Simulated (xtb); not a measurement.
# C2H6BFSi (SMILES C[SiH]1CB1F) at GFN1-xTB

What is the solvation energy at fixed shape (GBSA, acetonitrile) of C2H6BFSi at GFN1-xTB? 

The results are computed with xtb 6.7.1.

1 further run of the same task is left out (set aside as unsound or not needed).

## Step 1: The system as given

C2H6BFSi has 11 atoms, charge 0, and is taken as a singlet. SMILES: `C[SiH]1CB1F`.

Bond lengths: C1–Si2 1.901 Å, Si2–B4 1.902 Å, C3–B4 1.519 Å, B4–F5 1.334 Å, C1–H6 1.086 Å, C1–H7 1.086 Å, C1–H8 0.924 Å, Si2–H9 1.464 Å, C3–H10 1.079 Å, C3–H11 1.085 Å. Some angles: C1–Si2–B4 120.5°, Si2–B4–C3 72.7°, Si2–B4–F5 134.0°, C3–B4–F5 128.6°, C1–Si2–H9 109.3°, B4–Si2–H9 130.0°, Si2–C1–H6 111.0°, Si2–C1–H7 111.1°, Si2–C1–H8 111.7°, B4–C3–H10 122.9°. A long bond or contact: Si2–C3 2.052 Å.

## Step 2: Energy and gradient at GFN1-xTB

File input.inp:

```
$chrg 0
$spin 0
$end
```

File mol.sdf:

```

     RDKit          3D

 11 11  0  0  0  0  0  0  0  0999 V2000
   -1.2204    0.6524   -1.1826 C   0  0  0  0  0  0  0  0  0  0  0  0
    0.2744   -0.3768   -0.6157 Si  0  0  2  0  0  4  0  0  0  0  0  0
    0.4255   -0.9685    1.3434 C   0  0  0  0  0  0  0  0  0  0  0  0
    1.3152    0.1720    0.8789 B   0  0  0  0  0  0  0  0  0  0  0  0
    1.5403    1.3466    1.4705 F   0  0  0  0  0  0  0  0  0  0  0  0
   -1.3820    1.4995   -0.5219 H   0  0  0  0  0  0  0  0  0  0  0  0
   -1.0701    1.0397   -2.1862 H   0  0  0  0  0  0  0  0  0  0  0  0
   -1.9966    0.1505   -1.1920 H   0  0  0  0  0  0  0  0  0  0  0  0
    0.3512   -1.5993   -1.4167 H   0  0  0  0  0  0  0  0  0  0  0  0
    0.6989   -2.0065    1.2342 H   0  0  0  0  0  0  0  0  0  0  0  0
   -0.2404   -0.8521    2.1923 H   0  0  0  0  0  0  0  0  0  0  0  0
  2  1  1  0
  3  2  1  0
  4  3  1  0
  4  2  1  0
  5  4  1  0
  6  1  1  0
  7  1  1  0
  8  1  1  0
  2  9  1  6
 10  3  1  0
 11  3  1  0
M  END
$$$$
```

The run is started by

```bash
$ xtb mol.sdf --grad -I input.inp --gfn 1 --parallel 1 | tee mol.out
```

The program printed (excerpt; [...] marks lines left out):

```text
* xtb version 6.7.1
[...]
          :  # basis functions                  38          :
[...]
          :  # electrons                        28          :
[...]
          :  Hamiltonian                  GFN1-xTB          :
[...]
          :  net charge                          0          :
          :  unpaired electrons                  0          :
[...]
   *** convergence criteria satisfied after 11 iterations ***
[...]
         ::                     SUMMARY                     ::
         :::::::::::::::::::::::::::::::::::::::::::::::::::::
         :: total energy             -15.805823032960 Eh    ::
         :: gradient norm              0.256876486065 Eh/a0 ::
         :: HOMO-LUMO gap              3.092403445361 eV    ::
         ::.................................................::
         :: SCC energy               -16.012575348826 Eh    ::
         :: -> electrostatic           0.020705957117 Eh    ::
         :: repulsion energy           0.210103676525 Eh    ::
         :: dispersion energy         -0.003351360659 Eh    ::
         :: halogen bond corr.         0.000000000000 Eh    ::
         :: add. restraining           0.000000000000 Eh    ::
         :: total charge               0.000000000000 e     ::
         :::::::::::::::::::::::::::::::::::::::::::::::::::::
[...]
        14        2.0000           -0.3795860             -10.3291 (HOMO)
        15                         -0.2659423              -7.2367 (LUMO)
[...]
     #   Z sym  total        # sym  WBO       # sym  WBO       # sym  WBO
 ---------------------------------------------------------------------------
     1   6 C    3.957 --     2 Si   1.047     8 H    0.941     7 H    0.934
                             6 H    0.934
     2  14 Si   4.196 --     4 B    1.066     1 C    1.047     9 H    0.912
                             3 C    0.861
     3   6 C    3.947 --     4 B    1.119    11 H    0.949    10 H    0.915
                             2 Si   0.861
     4   5 B    3.282 --     3 C    1.119     2 Si   1.066     5 F    0.997
     5   9 F    1.133 --     4 B    0.997
     6   1 H    0.997 --     1 C    0.934
     7   1 H    0.997 --     1 C    0.934
     8   1 H    0.996 --     1 C    0.941
     9   1 H    0.998 --     2 Si   0.912
    10   1 H    0.998 --     3 C    0.915
[...]
          | TOTAL ENERGY              -15.805823032960 Eh   |
          | GRADIENT NORM               0.256876486065 Eh/α |
          | HOMO-LUMO GAP               3.092403445361 eV   |
           -------------------------------------------------
[...]
```

Standard error:

```text
normal termination of xtb
```

It took 0.043 s on 1 thread of Intel Xeon Platinum 8488C (Sapphire Rapids), shared host.

## Step 3: Energy and forces at GFN1-xTB (GBSA acetonitrile)

mol.sdf is that of step 2.

The run is started by

```bash
$ xtb mol.sdf --grad -u 0 --gbsa acetonitrile --gfn1 > out.txt
```

The program printed (excerpt; [...] marks lines left out):

```text
* xtb version 6.7.1
[...]
[WARNING] Please study the warnings concerning your input carefully
-1- prog_main_parseArguments: The use of '--gfn1' is discouraged, please use '--gfn 1' next time
########################################################################
[...]
      * Solvation model:               GBSA
        Solvent                        acetonitrile
[...]
        Solvent mass                       4.1050E+01 g/mol
[...]
          :  # basis functions                  38          :
[...]
          :  # electrons                        28          :
[...]
          :  Hamiltonian                  GFN1-xTB          :
[...]
          :  net charge                          0          :
          :  unpaired electrons                  0          :
[...]
   *** convergence criteria satisfied after 10 iterations ***
[...]
         ::                     SUMMARY                     ::
         :::::::::::::::::::::::::::::::::::::::::::::::::::::
         :: total energy             -15.811652760029 Eh    ::
         :: total w/o Gsasa/hb       -15.809928247972 Eh    ::
         :: gradient norm              0.258336444916 Eh/a0 ::
         :: HOMO-LUMO gap              3.077248781722 eV    ::
         ::.................................................::
         :: SCC energy               -16.018405075895 Eh    ::
         :: -> electrostatic           0.024455282088 Eh    ::
         :: -> Gsolv                  -0.006684290745 Eh    ::
         ::    -> Gelec               -0.004959778688 Eh    ::
         ::    -> Gsasa               -0.005463124639 Eh    ::
         ::    -> Ghb                 -0.000481574681 Eh    ::
         ::    -> Gshift               0.004220187262 Eh    ::
         :: repulsion energy           0.210103676525 Eh    ::
         :: dispersion energy         -0.003351360659 Eh    ::
         :: halogen bond corr.         0.000000000000 Eh    ::
[...]
        14        2.0000           -0.3812054             -10.3731 (HOMO)
        15                         -0.2681186              -7.2959 (LUMO)
[...]
          | TOTAL ENERGY              -15.811652760029 Eh   |
          | GRADIENT NORM               0.258336444916 Eh/α |
          | HOMO-LUMO GAP               3.077248781722 eV   |
           -------------------------------------------------
[...]
```

Standard error:

```text
normal termination of xtb
```

It took 0.043 s on 1 thread of Intel Xeon Platinum 8488C (Sapphire Rapids), shared host.

## Step 4: What came out

At GFN1-xTB:

```
                                        quantity         value
                         gas phase: total energy  -15.80582 Eh
                        gas phase: dipole moment        2.62 D
                          gas phase: HOMO energy     -10.33 eV
                          gas phase: LUMO energy      -7.24 eV
                        gas phase: HOMO–LUMO gap       3.09 eV
                    gas phase: dispersion energy  -8.80 kJ/mol
             gas phase: largest force on an atom    9.486 eV/Å
                GBSA, acetonitrile: total energy  -15.81165 Eh
               GBSA, acetonitrile: dipole moment        3.14 D
                 GBSA, acetonitrile: HOMO energy     -10.37 eV
                 GBSA, acetonitrile: LUMO energy      -7.30 eV
               GBSA, acetonitrile: HOMO–LUMO gap       3.08 eV
           GBSA, acetonitrile: dispersion energy  -8.80 kJ/mol
  GBSA, acetonitrile: solvent term in the energy  -17.5 kJ/mol
    GBSA, acetonitrile: largest force on an atom    9.459 eV/Å
energy change from gas to solvent at fixed shape     -0.159 eV
```

In words: The solvent model (GBSA, acetonitrile) lowers the energy by 0.16 eV (−15.3 kJ/mol) at the same shape. Mulliken charges (gas phase) run from -0.30 on F5 to +0.32 on B4. Mulliken charges (GBSA, acetonitrile) run from -0.33 on F5 to +0.31 on B4.
